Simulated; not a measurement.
**One shape, several levels: singlet CaF+**

Wanted: a comparison of 6 runs (HF/STO-3G, BHLYP/STO-3G, PBE/STO-3G, PBE0/STO-3G, r2SCAN/STO-3G, CCSDT/STO-3G) of singlet CaF+. 

Program for the calculation: unnamed code.

38 further runs of the same task are left out: 2 that didn't finish, 36 set aside as unsound or not needed.

## Step 1: The structure to begin with

The species is CaF+ (2 atoms), meant as a singlet with charge +1. As SMILES of the parent species, `[F][Ca]`. The coordinates come from a PBE0-D4/def2-TZVP relaxation. That shape belongs to the parent species and isn't relaxed for this state.

Bond lengths: F1–Ca2 1.950 Å.

## Step 2: The energy at HF/STO-3G (run 1)

run.yaml reads:

```yaml
crystal:
  periodic: [false, false, false]
  atoms:
    - symbol: F
      position_ang: [0.000000, -0.000000, -0.048360]
    - symbol: Ca
      position_ang: [-0.000000, 0.000000, 1.901310]
basis:
  gaussian:
    orbitals: STO-3G
total_charge: 1
hamiltonian:
  xc: hf
accuracy: high
```

Launch:

```sh
$ dft run run.yaml --threads 1 --pin off --max-ram 3480MiB --events-out events.jsonl --progress --plain --runs-dir runs
```

Output:

```text
Warning: RAYON_NUM_THREADS=1 ignored (pool sized by the plan → 1); use --threads N
Functional definition: HF
  name "HF"
  exchange = exact_x
  correlation = 0
354 factors; integrals over basis functions are off by at most 1.7e-7 eV
mean field evaluation 1: about -20887.4236 eV, gradient 1.9e1 eV
mean field evaluation 2: about -20887.4692 eV, gradient 1.9e1 eV
mean field evaluation 4: about -20891.7656 eV, gradient 2.4e0 eV
mean field evaluation 8: about -20891.8215 eV, gradient 4.8e-3 eV
mean field evaluation 16: about -20891.8215 eV, gradient 2.0e-8 eV
mean field -20891.82153999 eV, -767.7602806092 hartree, gradient 2.0e-8 eV, S^2 0.000000; 0 other end points of the search recorded, 0 dependent functions left out
reference -20891.82153999 eV, -767.7602806092 hartree; 14, 14 occupied and 4, 4 virtual orbitals, 354 factors
Total energy: -20891.82153999 eV, -767.7602806092 hartree
```

It took 0.1 s on 1 thread of Arm Neoverse V2, shared host.

## Step 3: The energy at BHLYP/STO-3G (run 2)

molecule.yaml reads:

```yaml
basis:
  gaussian:
    orbitals: STO-3G
crystal:
  periodic: [false, false, false]
  atoms:
    - {symbol: F, position_ang: [0.000000, -0.000000, -0.048360]}
    - {symbol: Ca, position_ang: [-0.000000, 0.000000, 1.901310]}
total_charge: 1
hamiltonian:
  xc: {name: BHLYP}
accuracy: high
```

Launch:

```sh
$ dft run molecule.yaml --threads 1 --pin off --max-ram 3480MiB --events-out events.jsonl --progress --plain --runs-dir runs
```

Output:

```text
Warning: RAYON_NUM_THREADS=1 ignored (pool sized by the plan → 1); use --threads N
Functional definition: BHLYP
  name "BHLYP"
  parameter a = 0.5
  exchange = (1 - a)*b88_x + a*exact_x
  correlation = lyp_c
354 factors; integrals over basis functions are off by at most 1.7e-7 eV
mean field evaluation 1: about -20915.5389 eV, gradient 2.1e1 eV
mean field evaluation 2: about -20710.9513 eV, gradient 2.2e2 eV
mean field evaluation 4: about -20903.3696 eV, gradient 8.1e1 eV
mean field evaluation 8: about -20921.6407 eV, gradient 1.2e-1 eV
mean field evaluation 16: about -20921.6410 eV, gradient 2.2e-8 eV
mean field -20921.64095579 eV, -768.8561239276 hartree, gradient 2.2e-8 eV, S^2 0.000000; 0 other end points of the search recorded, 0 dependent functions left out
reference -20921.64097300 eV, -768.8561245603 hartree; 14, 14 occupied and 4, 4 virtual orbitals, 354 factors
Total energy: -20921.64097300 eV, -768.8561245603 hartree
```

It took 0.84 s on 1 thread of Arm Neoverse V2, shared host; peak memory 0.092 GiB.

Run 3 isn't shown in full; the table further down has it.

## Step 4: The energy at PBE0/STO-3G (run 4)

job.yaml reads:

```yaml
basis:
  gaussian:
    orbitals: STO-3G
crystal:
  periodic: [false, false, false]
  atoms:
    - {symbol: F, position_ang: [0.000000, -0.000000, -0.048360]}
    - {symbol: Ca, position_ang: [-0.000000, 0.000000, 1.901310]}
total_charge: 1
hamiltonian:
  xc: {name: PBE0}
accuracy: high
```

Launch:

```sh
$ dft run job.yaml --threads 1 --pin off --max-ram 3480MiB --events-out events.jsonl --progress --plain --runs-dir runs
```

Output:

```text
Warning: RAYON_NUM_THREADS=1 ignored (pool sized by the plan → 1); use --threads N
Functional definition: PBE0
  name "PBE0"
  parameter a = 0.25
  parameter kappa = 0.804
  parameter beta = 0.06672455060314922
  exchange = (1 - a)*pbe_x(kappa = kappa, mu = beta*pi^2/3) + a*exact_x
  correlation = pbe_c(beta = beta)
354 factors; integrals over basis functions are off by at most 1.7e-7 eV
mean field evaluation 1: about -20908.0932 eV, gradient 2.2e1 eV
mean field evaluation 2: about -20651.0496 eV, gradient 1.8e2 eV
mean field evaluation 4: about -20886.5826 eV, gradient 1.0e2 eV
mean field evaluation 8: about -20915.0807 eV, gradient 9.5e-4 eV
mean field evaluation 16: about -20915.0807 eV, gradient 1.6e-8 eV
mean field -20915.08072361 eV, -768.6150398418 hartree, gradient 1.6e-8 eV, S^2 0.000000; 0 other end points of the search recorded, 0 dependent functions left out
reference -20915.08072528 eV, -768.6150399033 hartree; 14, 14 occupied and 4, 4 virtual orbitals, 354 factors
Total energy: -20915.08072528 eV, -768.6150399033 hartree
```

Wall time 0.8 s (1 thread of Arm Neoverse V2, shared host); peak memory 0.092 GiB.

Run 5 isn't shown in full; the table further down has it.

## Step 5: The energy at CCSDT/STO-3G (run 6)

input.yaml reads:

```yaml
crystal:
  periodic: [false, false, false]
  atoms:
    - symbol: F
      position_ang: [0.000000, -0.000000, -0.048360]
    - symbol: Ca
      position_ang: [-0.000000, 0.000000, 1.901310]
basis:
  gaussian:
    orbitals: STO-3G
total_charge: 1
magnetization:
  spin_polarized: false
  initial_magnetization: 0
correlation:
  method: ccsdt
  frozen_orbitals: {Ca: 5, F: 1}
accuracy: high
scf:
  omitted_lower_state_checks: [cluster_reference, increment]
```

Launch:

```sh
$ dft run input.yaml --threads 1 --pin off --max-ram 3480MiB --events-out events.jsonl --progress --plain --runs-dir runs
```

Output:

```text
Warning: RAYON_NUM_THREADS=1 ignored (pool sized by the plan → 1); use --threads N
[... 12 lines left out ...]
6 core orbitals not correlated: weight in the atoms' cores, before any rotation towards them, 1.000 or more for the frozen orbitals, at most 0.000 for the correlated occupied ones
[... 36 lines left out ...]
Total energy: -20893.88400364 eV, -767.8360747506 hartree
Checks for a lower state left out: cluster_reference, increment
```

It took 0.36 s on 1 thread of Arm Neoverse V2, shared host.

## Step 6: The series

| run | level | frozen core orbitals | energy (Eh) | wall time |
| --- | --- | --- | --- | --- |
| 1 | HF/STO-3G | – | -767.760281 | 0.1 s |
| 2 | BHLYP/STO-3G | – | -768.856125 | 0.84 s |
| 3 | PBE/STO-3G | – | -768.537946 | 1.6 s |
| 4 | PBE0/STO-3G | – | -768.615040 | 0.8 s |
| 5 | r2SCAN/STO-3G | – | -768.820734 | 2 s |
| 6 | CCSDT/STO-3G | 6 | -767.836075 | 0.36 s |

## Step 7: Summary of results

| quantity | value |
| --- | --- |
| run 6: total energy | -767.83607 Eh |
| run 6: correlation energy (6 core orbitals frozen) | -75.8 mEh |
| run 6: T1 diagnostic | 0.064 |

**Reading.** Totals of different functionals can't be ranked against each other. In run 6 the log says that unrestricted orbitals would lower the reference, so the values rest on an unstable closed-shell determinant (other closed-shell runs at this shape may share the fault). In runs 1, 2, 3, 4, 5, 6 the basis is minimal, so the values are rough. All runs together took 5.8 s, the longest 2 s.
